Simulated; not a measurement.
# TlCo2Se2: the cost of one run

Method: DFT PBE+D3(BJ), scalar-relativistic, plane waves, PAW.

## (1) The structure to begin with

It takes space group I4/mmm (No. 139, tetragonal). The conventional cell has a = 3.831 Å, b = 3.831 Å, c = 13.440 Å, α = 90.00°, β = 90.00°, γ = 90.00°. Tl (site symmetry 4/mmm) has 8 Se at 3.35 Å and 4 Tl at 3.83 Å as nearest neighbours. Co (site symmetry -4m2) has 4 Se at 2.37 Å and 4 Co at 2.71 Å as nearest neighbours. Se (site symmetry 4mm) is surrounded by 4 Co at 2.37 Å and 4 Tl at 3.35 Å.

Coordinates:

```cif
data_structure
_symmetry_space_group_name_H-M 'P 1'
_symmetry_Int_Tables_number 1
_cell_length_a 7.2456
_cell_length_b 7.2456
_cell_length_c 7.2456
_cell_angle_alpha 149.338
_cell_angle_beta 149.338
_cell_angle_gamma 43.914
_cell_volume 98.65
loop_
_atom_site_label
_atom_site_type_symbol
_atom_site_fract_x
_atom_site_fract_y
_atom_site_fract_z
_atom_site_occupancy
Tl1 Tl 0.00000 0.00000 0.00000 1
Co1 Co 0.75000 0.25000 0.50000 1
Co2 Co 0.25000 0.75000 0.50000 1
Se1 Se 0.35370 0.35370 0.00000 1
Se2 Se 0.64630 0.64630 0.00000 1
```

The structure comes from the Crystallography Open Database.

(A quick probe on a coarse mesh, which set the mesh and smearing, is not shown.)

## (3) Coarse relaxation

File input.yaml:

```yaml
crystal:
  lattice:
    - [-1.9157, 1.9157, 6.72005]
    - [1.9157, -1.9157, 6.72005]
    - [1.9157, 1.9157, -6.72005]
  atoms:
    - { symbol: Tl, position: [0.0, 0.0, 0.0] }
    - { symbol: Co, position: [0.75, 0.25, 0.5], spin: 1.03 }
    - { symbol: Co, position: [0.25, 0.75, 0.5], spin: 1.03 }
    - { symbol: Se, position: [0.3537, 0.3537, 0.0] }
    - { symbol: Se, position: [0.6463, 0.6463, 0.0] }
basis:
  ecutwfc: 420
kpoints:
  mp_grid: { grid: [8, 8, 8] }
hamiltonian:
  xc: pbe
  dispersion: d3bj
scf:
  occupations: { method: gaussian, width: 0.1 }
output:
  forces: true
  stress: true
  eigenvalues: true
  populations: true
magnetization:
  spin_polarized: true
relax:
  adjacent_minimum: "off"
  f_tol: 0.05
  max_steps: 70
  cell: { stress_tol: 0.5 }
```

The run is started by

```sh
$ dft run input.yaml --threads 2 --pin off --max-ram 5120MiB --backend cpu --events-out ev --progress --plain --runs-dir out
```

**Question.** How long does this run take on 2 threads of Arm Neoverse V1, shared host, and how much memory does it need?

About 97 s, with a peak of 0.71 GiB.
